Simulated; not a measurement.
# SrTlF3: one candidate of a structure search, part 3 of 4

The task: take a trial cell of SrTlF3 to zero force and stress.

DFT PBE, scalar-relativistic, plane waves, PAW. Earlier steps stand in the parts before.

### 4 Final relaxation

The end of the coarse run is made exact in the group found at a tolerance of 0.06 Å and reduced to its primitive cell.

input.yaml

```yaml
crystal:
  lattice:
    - [4.9113975125, 0.0, 0.0]
    - [-2.4556987562, 4.2533950139, 0.0]
    - [0.0, 0.0, 7.2509921683]
  atoms:
    - { symbol: Sr, position: [0.0, 0.0, 0.0] }
    - { symbol: Tl, position: [0.0, 0.0, 0.5] }
    - { symbol: F, position: [0.5, 0.0, 0.0] }
    - { symbol: F, position: [0.0, 0.5, 0.0] }
    - { symbol: F, position: [0.5, 0.5, 0.0] }
basis:
  ecutwfc: 420
kpoints:
  mp_grid: { grid: [12, 12, 6] }
hamiltonian:
  xc: pbe
scf:
  occupations: { method: gaussian, width: 0.1 }
output:
  forces: true
  stress: true
  eigenvalues: true
relax:
  adjacent_minimum: "off"
  f_tol: 0.01
  max_steps: 80
  cell: { stress_tol: 0.05 }
```

On the command line:

```console
dft run input.yaml --threads 1 --pin off --max-ram 2560MiB --backend cpu --events-out ev --progress --plain --runs-dir out
```

Log:

```text
Warning: RAYON_NUM_THREADS=1 ignored (pool sized by the plan → 1); use --threads N
Engine: dft, x86_64-unknown-linux-gnu
Pseudopotentials: kind: paw
Pseudopotential: Sr, paw, valence charge 10, recommended cutoff 420 eV (normal), Sr.paw
Pseudopotential: Tl, paw, valence charge 13, recommended cutoff 420 eV (normal), Tl.paw
Pseudopotential: F, paw, valence charge 7, recommended cutoff 420 eV (normal), F.paw
Functional definition: PBE
  parameter kappa = 0.804
  parameter beta = 0.06672455060314922
  exchange = pbe_x(kappa = kappa, mu = beta*pi^2/3)
  correlation = pbe_c(beta = beta)
Crystal: 5 atoms, lattice volume = 151.474 Å³
Basis set: ecut = 420 eV, 2983 PW (Γ), exchange–correlation on 72×72×100 points (8 copies of the dense FFT grid, shifted against one another)
Bands: 27, of which v1, the nominal top of the filled ones, is band 22 counted from 1 (21 counted from 0)
Symmetry: 24 space group operations
Space group: P6/mmm (ITA 191), of the structure as read, at distance tolerance 5.3e-5 Å
k-points: 76 of 864
Non-local potential: Sr, projectors of the file, l = 0: 3, l = 1: 2, l = 2: 2
Non-local potential: Tl, projectors of the file, l = 0: 2, l = 1: 2, l = 2: 2, l = 3: 1
Non-local potential: F, projectors of the file, l = 0: 2, l = 1: 2, l = 2: 1
PAW form: soft (Blöchl's): semilocal exchange-correlation on the pseudo side does not see the compensation charge
PAW one-centre angular grid: Sr, 110 points (default); XC on 64 Gauss nodes
PAW one-centre angular grid: Tl, 590 points (default); XC on 64 Gauss nodes
PAW one-centre angular grid: F, 110 points (default); XC on 64 Gauss nodes
Initial density: superposition of atomic densities (neutral atoms: chi_scale 0, normalization atom), corrected by the library's trained network
Initial wavefunctions: pseudopotential atomic-orbital guess
Functional: x = pbe(κ = 0.804, μ = 0.2195149727645171), c = pbe(β = 0.06672455060314922)
SCF iter   1: F=—  HF=-17414.523495 eV  |F-HF|=—  |Δ(HF+E_count)|=         —  Δρ=3.35e-2  dr2=2.91e0  ethr=1.77e-3  ⟨swp⟩=9.1  Hψ=12108  notcnv=0
preconditioner: auto → Resta (q_TF=auto, 2.220 Å⁻¹)  ε∞=3.5  [insulator: Δε(μ)=0.383 eV  Ē_g=12.325 eV  σ=0.100 eV  W_gap=0.99  n_scr=22 (ndim 8)  ℏωp=19.6 eV  f_vac=0.308  D(μ)=0.01/eV (n_scr^D=0)  ε∞_Penn≈3.5]
SCF iter   2: F=—  HF=-17415.673040 eV  |F-HF|=—  |Δ(HF+E_count)|=    1.15e0  Δρ=1.15e-1  dr2=2.92e1  ethr=1.77e-3  ⟨swp⟩=3.0  Hψ=4805  notcnv=0  defer=48  recentre
preconditioner: auto → LDOS  [metal: Δε(μ)=0.005 eV  Ē_g=11.717 eV  σ=0.100 eV  W_gap=0.03  n_scr=22 (ndim 8)  ℏωp=19.6 eV  f_vac=0.323  D(μ)=4.67/eV (n_scr^D=34)  β→1.0]
SCF iter   3: F=—  HF=-17414.286187 eV  |F-HF|=—  |Δ(HF+E_count)|=    1.39e0  Δρ=2.64e-2  dr2=1.93e0  ethr=1.77e-3  ⟨swp⟩=2.7  Hψ=4663  notcnv=0  defer=12
SCF iter   4: F=—  HF=-17414.166054 eV  |F-HF|=—  |Δ(HF+E_count)|=   1.20e-1  Δρ=5.45e-3  dr2=4.15e-2  ethr=1.77e-3  ⟨swp⟩=1.5  Hψ=2699  notcnv=0  defer=12
SCF iter   5: F=—  HF=-17414.168624 eV  |F-HF|=—  |Δ(HF+E_count)|=   2.57e-3  Δρ=8.68e-3  dr2=1.97e-1  ethr=9.43e-5  ⟨swp⟩=2.3  Hψ=3560  notcnv=0  defer=24
SCF iter   6: F=—  HF=-17414.163853 eV  |F-HF|=—  |Δ(HF+E_count)|=   4.77e-3  Δρ=3.97e-3  dr2=4.52e-2  ethr=9.43e-5  ⟨swp⟩=1.0  Hψ=2028  notcnv=0  defer=24
SCF iter   7: F=—  HF=-17414.163040 eV  |F-HF|=—  |Δ(HF+E_count)|=   8.13e-4  Δρ=3.00e-3  dr2=2.43e-2  ethr=9.43e-5  ⟨swp⟩=1.2  Hψ=2678  notcnv=0  defer=14
SCF iter   8: F=—  HF=-17414.162591 eV  |F-HF|=—  |Δ(HF+E_count)|=   4.49e-4  Δρ=2.06e-3  dr2=1.15e-2  ethr=5.53e-5  ⟨swp⟩=1.0  Hψ=2038  notcnv=0  defer=14
SCF iter   9: F=—  HF=-17414.162249 eV  |F-HF|=—  |Δ(HF+E_count)|=   3.42e-4  Δρ=9.06e-4  dr2=2.20e-3  ethr=2.61e-5  ⟨swp⟩=1.0  Hψ=2038  notcnv=0  defer=14
SCF iter  10: F=—  HF=-17414.162199 eV  |F-HF|=—  |Δ(HF+E_count)|=   5.03e-5  Δρ=5.38e-4  dr2=7.96e-4  ethr=5.01e-6  ⟨swp⟩=1.0  Hψ=2038  notcnv=0  defer=14
SCF iter  11: F=—  HF=-17414.162168 eV  |F-HF|=—  |Δ(HF+E_count)|=   3.02e-5  Δρ=1.52e-5  dr2=4.93e-7  ethr=1.81e-6  ⟨swp⟩=1.0  Hψ=2038  notcnv=0  defer=14
SCF iter  12: F=—  HF=-17414.162262 eV  |F-HF|=—  |Δ(HF+E_count)|=   9.34e-5  Δρ=3.41e-6  dr2=1.58e-8  ethr=2.27e-10  ⟨swp⟩=6.2  Hψ=11798  notcnv=0
SCF iter  13: F=-17414.162262 eV  HF=-17414.162262 eV  |F-HF|=1.42e-10  |Δ(HF+E_count)|=   3.33e-8  Δρ=1.31e-6  dr2=2.24e-9  ethr=3.60e-11  ⟨swp⟩=2.3  Hψ=7136  notcnv=0
SCF 1 converged in 13 iterations: F = -17414.162262 eV  dr2 = 2.24e-9
relax step   1: F+E_penalty+E_count = -17414.16226181 eV  Δ(F+E_penalty+E_count) = +0.000e0 eV  max|allowed force component| = 2.766e-28 eV/Å  Δτ_max = 0.0000 Å  P = +0.351 GPa  Ω = 151.474 Å³  (13 SCF iters, dr2 threshold 1.00e-7 eV, accepted)
Crystal: 5 atoms, lattice volume = 153.106 Å³
Basis set: ecut = 420 eV, 3007 PW (Γ), exchange–correlation on 72×72×100 points (8 copies of the dense FFT grid, shifted against one another)
Initial density: handed on by an earlier stage of this run
Initial wavefunctions: those handed on with the density
iter 1 solved again at ethr=1.30e-4 eV; its pass at ethr=3.10e-3 eV (dr2=5.73e-2 eV) is discarded
SCF iter   1: F=—  HF=-17414.164734 eV  |F-HF|=—  |Δ(HF+E_count)|=         —  Δρ=4.52e-3  dr2=5.91e-2  ethr=1.30e-4  ⟨swp⟩=1.0  Hψ=9150  notcnv=0
preconditioner: auto → LDOS  [metal: Δε(μ)=0.006 eV  Ē_g=12.022 eV  σ=0.100 eV  W_gap=0.04  n_scr=22 (ndim 8)  ℏωp=19.4 eV  f_vac=0.323  D(μ)=8.04/eV (n_scr^D=96)  β→1.0]
SCF iter   2: F=—  HF=-17414.153009 eV  |F-HF|=—  |Δ(HF+E_count)|=   1.17e-2  Δρ=1.45e-3  dr2=1.31e-3  ethr=1.30e-4  ⟨swp⟩=2.0  Hψ=2419  notcnv=0
SCF iter   3: F=—  HF=-17414.162076 eV  |F-HF|=—  |Δ(HF+E_count)|=   9.07e-3  Δρ=2.51e-4  dr2=1.14e-4  ethr=2.98e-6  ⟨swp⟩=2.7  Hψ=4022  notcnv=0
SCF iter   4: F=—  HF=-17414.162362 eV  |F-HF|=—  |Δ(HF+E_count)|=   2.86e-4  Δρ=7.84e-5  dr2=1.20e-5  ethr=2.59e-7  ⟨swp⟩=2.0  Hψ=3001  notcnv=0
SCF iter   5: F=—  HF=-17414.162370 eV  |F-HF|=—  |Δ(HF+E_count)|=   7.08e-6  Δρ=3.39e-5  dr2=2.24e-6  ethr=2.73e-8  ⟨swp⟩=2.0  Hψ=2964  notcnv=0
SCF iter   6: F=-17414.162371 eV  HF=-17414.162371 eV  |F-HF|=1.13e-7  |Δ(HF+E_count)|=   1.36e-6  Δρ=8.23e-6  dr2=8.59e-8  ethr=1.06e-9  ⟨swp⟩=7.1  Hψ=9883  notcnv=0
SCF 2 converged in 6 iterations: F = -17414.162371 eV  dr2 = 8.59e-8
relax step   2: F+E_penalty+E_count = -17414.16237104 eV  Δ(F+E_penalty+E_count) = -1.092e-4 eV  max|allowed force component| = 4.649e-29 eV/Å  Δτ_max = 0.0000 Å  P = +0.103 GPa  Ω = 153.106 Å³  energy of the carried Pulay correction = -2.521e-3 eV  (6 SCF iters, dr2 threshold 4.68e-7 eV, accepted)
Crystal: 5 atoms, lattice volume = 155.227 Å³
iter 1 solved again at ethr=1.08e-5 eV; its pass at ethr=3.10e-3 eV (dr2=4.73e-3 eV) is discarded
SCF iter   1: F=—  HF=-17414.162981 eV  |F-HF|=—  |Δ(HF+E_count)|=         —  Δρ=1.39e-3  dr2=4.68e-3  ethr=1.08e-5  ⟨swp⟩=2.0  Hψ=12012  notcnv=0
preconditioner: auto → LDOS  [metal: Δε(μ)=0.007 eV  Ē_g=11.960 eV  σ=0.100 eV  W_gap=0.04  n_scr=22 (ndim 8)  ℏωp=19.3 eV  f_vac=0.331  D(μ)=8.90/eV (n_scr^D=96)  β→1.0]
SCF iter   2: F=—  HF=-17414.162210 eV  |F-HF|=—  |Δ(HF+E_count)|=   7.71e-4  Δρ=1.96e-3  dr2=1.11e-2  ethr=1.06e-5  ⟨swp⟩=2.0  Hψ=3363  notcnv=0  recentre
SCF iter   3: F=—  HF=-17414.161885 eV  |F-HF|=—  |Δ(HF+E_count)|=   3.25e-4  Δρ=1.30e-3  dr2=5.51e-3  ethr=1.06e-5  ⟨swp⟩=1.0  Hψ=2052  notcnv=0
SCF iter   4: F=—  HF=-17414.161872 eV  |F-HF|=—  |Δ(HF+E_count)|=   1.27e-5  Δρ=2.57e-4  dr2=1.42e-4  ethr=1.06e-5  ⟨swp⟩=1.0  Hψ=2052  notcnv=0
SCF iter   5: F=—  HF=-17414.162090 eV  |F-HF|=—  |Δ(HF+E_count)|=   2.18e-4  Δρ=2.30e-5  dr2=7.85e-7  ethr=3.22e-7  ⟨swp⟩=1.1  Hψ=2064  notcnv=0
SCF iter   6: F=-17414.162092 eV  HF=-17414.162092 eV  |F-HF|=5.64e-8  |Δ(HF+E_count)|=   1.14e-6  Δρ=1.09e-5  dr2=2.29e-7  ethr=6.28e-10  ⟨swp⟩=7.4  Hψ=11038  notcnv=0
SCF 3 converged in 6 iterations: F = -17414.162092 eV  dr2 = 2.29e-7
relax step   3: F+E_penalty+E_count = -17414.16209151 eV  Δ(F+E_penalty+E_count) = +2.795e-4 eV  max|allowed force component| = 2.018e-29 eV/Å  Δτ_max = 0.0000 Å  P = -0.041 GPa  Ω = 155.227 Å³  energy of the carried Pulay correction = -5.707e-3 eV  (6 SCF iters, dr2 threshold 2.77e-7 eV, accepted)
[... from here on, the SCF cycles and remarks between the steps are left out ...]
relax step   4: F+E_penalty+E_count = -17414.16182214 eV  Δ(F+E_penalty+E_count) = +2.694e-4 eV  max|allowed force component| = 3.044e-29 eV/Å  Δτ_max = 0.0000 Å  P = +0.008 GPa  Ω = 156.265 Å³  energy of the carried Pulay correction = -7.213e-3 eV  (7 SCF iters, dr2 threshold 6.28e-8 eV, accepted)
relax step   5: F+E_penalty+E_count = -17414.16147337 eV  Δ(F+E_penalty+E_count) = +3.488e-4 eV  max|allowed force component| = 2.092e-29 eV/Å  Δτ_max = 0.0000 Å  P = +0.002 GPa  Ω = 156.520 Å³  energy of the carried Pulay correction = -7.586e-3 eV  (9 SCF iters, accepted)
relax step   6: F+E_penalty+E_count = -17414.17235630 eV  Δ(F+E_penalty+E_count) = -1.088e-2 eV  max|allowed force component| = 1.135e-29 eV/Å  Δτ_max = 0.0000 Å  P = +0.135 GPa  Ω = 156.520 Å³  stress off target by 2.41e-1 GPa  SCF on the basis re-selected at this cell (its energy is not comparable with the rows above)  (8 SCF iters)
relax step   7: F+E_penalty+E_count = -17414.17115239 eV  Δ(F+E_penalty+E_count) = +1.204e-3 eV  max|allowed force component| = 7.363e-30 eV/Å  Δτ_max = 0.0000 Å  P = +0.068 GPa  Ω = 158.941 Å³  energy of the carried Pulay correction = -3.800e-3 eV  (7 SCF iters, dr2 threshold 1.46e-7 eV, accepted)
relax step   8: F+E_penalty+E_count = -17414.16871412 eV  Δ(F+E_penalty+E_count) = +2.438e-3 eV  max|allowed force component| = 2.019e-29 eV/Å  Δτ_max = 0.0000 Å  P = +0.000 GPa  Ω = 160.618 Å³  energy of the carried Pulay correction = -6.692e-3 eV  (7 SCF iters, dr2 threshold 2.31e-8 eV, accepted)
relax step   9: F+E_penalty+E_count = -17414.17693125 eV  Δ(F+E_penalty+E_count) = -8.217e-3 eV  max|allowed force component| = 2.741e-29 eV/Å  Δτ_max = 0.0000 Å  P = +0.045 GPa  Ω = 160.618 Å³  stress off target by 1.23e-1 GPa  SCF on the basis re-selected at this cell (its energy is not comparable with the rows above)  (7 SCF iters)
relax step  10: F+E_penalty+E_count = -17414.17526822 eV  Δ(F+E_penalty+E_count) = +1.663e-3 eV  max|allowed force component| = 3.142e-30 eV/Å  Δτ_max = 0.0000 Å  P = +0.012 GPa  Ω = 162.292 Å³  energy of the carried Pulay correction = -2.548e-3 eV  (7 SCF iters, dr2 threshold 3.77e-8 eV, accepted)
relax step  11: F+E_penalty+E_count = -17414.17400290 eV  Δ(F+E_penalty+E_count) = +1.265e-3 eV  max|allowed force component| = 2.739e-29 eV/Å  Δτ_max = 0.0000 Å  P = -0.000 GPa  Ω = 163.137 Å³  energy of the carried Pulay correction = -3.922e-3 eV  (9 SCF iters, accepted)
relax step  12: F+E_penalty+E_count = -17414.17844915 eV  Δ(F+E_penalty+E_count) = -4.446e-3 eV  max|allowed force component| = 2.102e-29 eV/Å  Δτ_max = 0.0000 Å  P = +0.016 GPa  Ω = 163.137 Å³  stress off target by 6.25e-2 GPa  SCF on the basis re-selected at this cell (its energy is not comparable with the rows above)  (7 SCF iters)
relax step  13: F+E_penalty+E_count = -17414.17726337 eV  Δ(F+E_penalty+E_count) = +1.186e-3 eV  max|allowed force component| = 4.544e-29 eV/Å  Δτ_max = 0.0000 Å  P = +0.004 GPa  Ω = 164.121 Å³  energy of the carried Pulay correction = -1.450e-3 eV  (7 SCF iters, dr2 threshold 9.76e-9 eV, accepted)
relax step  14: F+E_penalty+E_count = -17414.17665782 eV  Δ(F+E_penalty+E_count) = +6.055e-4 eV  max|allowed force component| = 1.747e-29 eV/Å  Δτ_max = 0.0000 Å  P = -0.000 GPa  Ω = 164.533 Å³  energy of the carried Pulay correction = -2.081e-3 eV  (9 SCF iters, accepted)
iter 1 solved again at ethr=2.70e-7 eV; its pass at ethr=3.10e-3 eV (dr2=1.19e-4 eV) is discarded
SCF iter   1: F=—  HF=-17414.178699 eV  |F-HF|=—  |Δ(HF+E_count)|=         —  Δρ=7.66e-5  dr2=1.92e-6  ethr=2.70e-7  ⟨swp⟩=3.7  Hψ=17440  notcnv=0
preconditioner: auto → LDOS  [metal: Δε(μ)=0.011 eV  Ē_g=11.864 eV  σ=0.100 eV  W_gap=0.06  n_scr=34 (ndim 8)  ℏωp=18.8 eV  f_vac=0.352  D(μ)=9.01/eV (n_scr^D=96)  β→1.0]
SCF iter   2: F=—  HF=-17414.178903 eV  |F-HF|=—  |Δ(HF+E_count)|=   2.03e-4  Δρ=4.29e-5  dr2=3.59e-6  ethr=4.37e-9  ⟨swp⟩=2.0  Hψ=3764  notcnv=0
SCF iter   3: F=—  HF=-17414.178903 eV  |F-HF|=—  |Δ(HF+E_count)|=   3.48e-8  Δρ=4.24e-6  dr2=1.05e-8  ethr=4.37e-9  ⟨swp⟩=2.2  Hψ=2501  notcnv=0
SCF iter   4: F=—  HF=-17414.178903 eV  |F-HF|=—  |Δ(HF+E_count)|=   9.59e-8  Δρ=3.99e-6  dr2=5.06e-8  ethr=2.38e-11  ⟨swp⟩=2.0  Hψ=3421  notcnv=0
SCF iter   5: F=—  HF=-17414.178903 eV  |F-HF|=—  |Δ(HF+E_count)|=  6.51e-10  Δρ=1.86e-6  dr2=9.43e-9  ethr=2.38e-11  ⟨swp⟩=1.0  Hψ=2052  notcnv=0
SCF iter   6: F=—  HF=-17414.178903 eV  |F-HF|=—  |Δ(HF+E_count)|=  2.15e-10  Δρ=1.24e-7  dr2=6.71e-11  ethr=2.14e-11  ⟨swp⟩=1.0  Hψ=2052  notcnv=0
SCF iter   7: F=-17414.178903 eV  HF=-17414.178903 eV  |F-HF|=0.00e0  |Δ(HF+E_count)|=  3.64e-11  Δρ=3.30e-8  dr2=1.66e-12  ethr=1.00e-12  ⟨swp⟩=5.5  Hψ=7957  notcnv=0
SCF 15 converged in 7 iterations: F = -17414.178903 eV  dr2 = 1.66e-12
relax step  15: F+E_penalty+E_count = -17414.17890281 eV  Δ(F+E_penalty+E_count) = -2.245e-3 eV  max|allowed force component| = 1.618e-29 eV/Å  Δτ_max = 0.0000 Å  P = +0.008 GPa  Ω = 164.533 Å³  stress off target by 3.24e-2 GPa  SCF on the basis re-selected at this cell (its energy is not comparable with the rows above)  (7 SCF iters)
basis re-selected at this cell: Δ(F+E_penalty+E_count) = -2.245e-3 eV, ΔP = +0.008 GPa vs the last step (what re-selecting the basis moved, of the pressure what is left beyond the Pulay correction that the steps carried, after the strain that the cell walked since its last selection, with what the two solves' SCF thresholds leave and, on support functions, any second-order correction that the steps lacked; it is no measure of the basis error at this ecutwfc). This SCF's stress stands 3.24e-2 GPa from its target on what of the cell is left free (relax.cell.stress_tol is 5.00e-2 GPa) and its largest allowed force component is 1.62e-29 eV/Å (relax.f_tol is 1.00e-2 eV/Å): within both
SCF converged after 7 iterations
Free energy (F): -17414.178903 eV
Harris-Foulkes:  -17414.178903 eV  (|F-HF|=0.00e0)
Internal energy: -17414.133867 eV  (E = F + TS)
E sigma→0 (E₀):  -17414.156385 eV
Entropy (-TS):   -0.045036 eV (-9.007 meV/atom)
Fermi energy:    1.833781 eV
--- Per-component energies (eV) ---
  E_band       = -368.012293
  E_kinetic    = 1192.232340
  E_local      = -5364.923300  (includes V_loc(G=0)·N_el)
  E_nonlocal   = 740.189694
  E_hartree    = 2090.005208
  E_xc         = -642.024943
  E_vxc        = -608.424978  (∫ρ·V_xc dr)
  E_paw        = -13457.243886  (= ΣΔE_a)
  E_vpaw       = -507.102572  (= ΣTr[D̂ρ^β])
  E_aug_tail   = 0.006117  (compensation charges beyond the density's cutoff)
  E_ewald      = -1972.375096
  E_smearing   = -0.045036  (= −TS)
  E_closure    = 0.000000  (closes the sum)
  Σ components = -17414.178903   (vs F -17414.178903, Δ=0.00e0)
--- Forces (eV/Å), atoms counted from 1 ---
  atom   1  Sr     0.00000000    -0.00000000     0.00000000
  atom   2  Tl     0.00000000     0.00000000     0.00000000
  atom   3  F      0.00000000     0.00000000     0.00000000
  atom   4  F     -0.00000000     0.00000000     0.00000000
  atom   5  F      0.00000000     0.00000000     0.00000000
  max |Σ_I F_I| component: 2.43e-29 eV/Å
--- Stress (GPa, compression-positive) ---
       -0.004615      -0.000000      -0.000000
       -0.000000      -0.004615       0.000000
       -0.000000       0.000000       0.032363
  P = ⅓ Tr σ = 0.0077 GPa (0.077 kbar)
--- Band table (eV; the first three rows and the last of 76) ---
  k-point 0: bands = ["-30.9469", "-18.9390", "-18.1490", "-18.1490", "-13.3977", "-12.9141", "-12.9141", "-11.0604", "-10.9958", "-10.9958", "-10.9127", "-10.9127", "-5.1471", "-1.5442", "-0.6596", "-0.3663", "-0.3663", "0.4476", "0.4476", "0.8143", "1.9313", "1.9313", "2.4885", "4.3621", "4.3621", "5.6017", "6.7306"]
  k-point 1: bands = ["-30.9469", "-18.9390", "-18.1490", "-18.1490", "-13.3987", "-12.9141", "-12.9141", "-11.0590", "-10.9957", "-10.9957", "-10.9127", "-10.9127", "-5.1421", "-1.5442", "-0.6424", "-0.3662", "-0.3662", "0.4476", "0.4476", "0.8144", "1.9312", "1.9312", "2.3072", "4.3500", "4.3500", "5.8795", "6.8856"]
  k-point 2: bands = ["-30.9469", "-18.9390", "-18.1490", "-18.1490", "-13.4006", "-12.9141", "-12.9141", "-11.0563", "-10.9956", "-10.9956", "-10.9127", "-10.9127", "-5.1319", "-1.5441", "-0.6049", "-0.3659", "-0.3659", "0.4476", "0.4476", "0.8145", "1.9311", "1.9311", "2.0001", "4.3263", "4.3263", "6.2582", "7.5440"]
  k-point 75: bands = ["-30.9363", "-18.7400", "-18.7400", "-18.1237", "-13.3909", "-12.4712", "-12.4712", "-11.0452", "-11.0002", "-11.0002", "-10.9035", "-10.9035", "-4.6778", "-1.0525", "-0.7204", "-0.7204", "-0.2604", "-0.2604", "0.4506", "0.4506", "0.4530", "1.5283", "2.1817", "2.1817", "2.6054", "7.6222", "7.6222"]
--- Relaxed structure (11 steps of the walk, 11 accepted, 4 SCFs on fresh bases) ---
  F+E_penalty+E_count = -17414.17890281 eV   max|allowed force component| = 1.618e-29 eV/Å   (the final SCF, on the basis selected at the relaxed cell)
  cell:  # Å, volume = 164.5334 Å³
    - [4.915748698525633, -2.8892973127504554e-11, -1.3308448298211079e-33]
    - [-2.4578743492377937, 4.2571632515579365, 9.983799838935108e-34]
    - [-3.798625774666311e-33, 3.929612870344459e-34, 7.86219937019021]
  atoms:
    - { symbol: Sr, position: [-5.692416163158931e-35, 1.4851547735169175e-35, -1.6904551617878024e-35] }
    - { symbol: Tl, position: [-3.1566877184062536e-34, -4.101126083919052e-35, 0.5000000000000001] }
    - { symbol: F, position: [0.5000000000000001, 1.0019935771664454e-68, -2.391575371764965e-35] }
    - { symbol: F, position: [-2.7755575615628914e-17, 0.5, 1.709521232779763e-35] }
    - { symbol: F, position: [0.5, 0.5, 1.1407881571367012e-35] }
```

It took 2.5 min on 1 thread of Intel Xeon 6975P-C (Granite Rapids), shared host; peak memory 0.65 GiB.

The steps of the relaxation:

| step | energy from step 1 (eV/cell) | largest force component (eV/Å) | pressure (GPa) | volume (Å³) |
| --- | --- | --- | --- | --- |
| 1 | 0.0000 | 0.0000 | 0.35 | 151.47 |
| 2 | -0.0001 | 0.0000 | 0.10 | 153.11 |
| 3 | 0.0002 | 0.0000 | -0.04 | 155.23 |
| 4 | 0.0004 | 0.0000 | 0.01 | 156.26 |
| 5 | 0.0008 | 0.0000 | 0.00 | 156.52 |
| 6 | -0.0101 | 0.0000 | 0.14 | 156.52 |
| 7 | -0.0089 | 0.0000 | 0.07 | 158.94 |
| 8 | -0.0065 | 0.0000 | 0.00 | 160.62 |
| 9 | -0.0147 | 0.0000 | 0.04 | 160.62 |
| 10 | -0.0130 | 0.0000 | 0.01 | 162.29 |
| 11 | -0.0117 | 0.0000 | 0.00 | 163.14 |
| 12 | -0.0162 | 0.0000 | 0.02 | 163.14 |
| 13 | -0.0150 | 0.0000 | 0.00 | 164.12 |
| 14 | -0.0144 | 0.0000 | 0.00 | 164.53 |
| 15 | -0.0166 | 0.0000 | 0.01 | 164.53 |

Step 1 is the start. Steps 6, 9, 12, 15 each repeat the geometry before them on a plane-wave basis chosen anew, so the energy can jump there without any move. The walk judges its steps with a correction for the finite basis (Pulay term) that this column leaves out, so accepted steps can climb here and lower ones be refused.

|  | before | after | change |
| --- | --- | --- | --- |
| a (Å) | 4.911 | 4.916 | +0.1 % |
| b (Å) | 4.911 | 4.916 | +0.1 % |
| c (Å) | 7.251 | 7.862 | +8.4 % |
| volume (Å³/atom) | 30.29 | 32.91 | +8.6 % |
| shortest distance (Å) | 2.456 | 2.458 | +0.1 % |
| space group (0.01 Å) | P6/mmm | P6/mmm | same |

The run keeps the 24 symmetry operations of the start, so it could not have lowered the symmetry.

(Continued in part 4 of 4.)
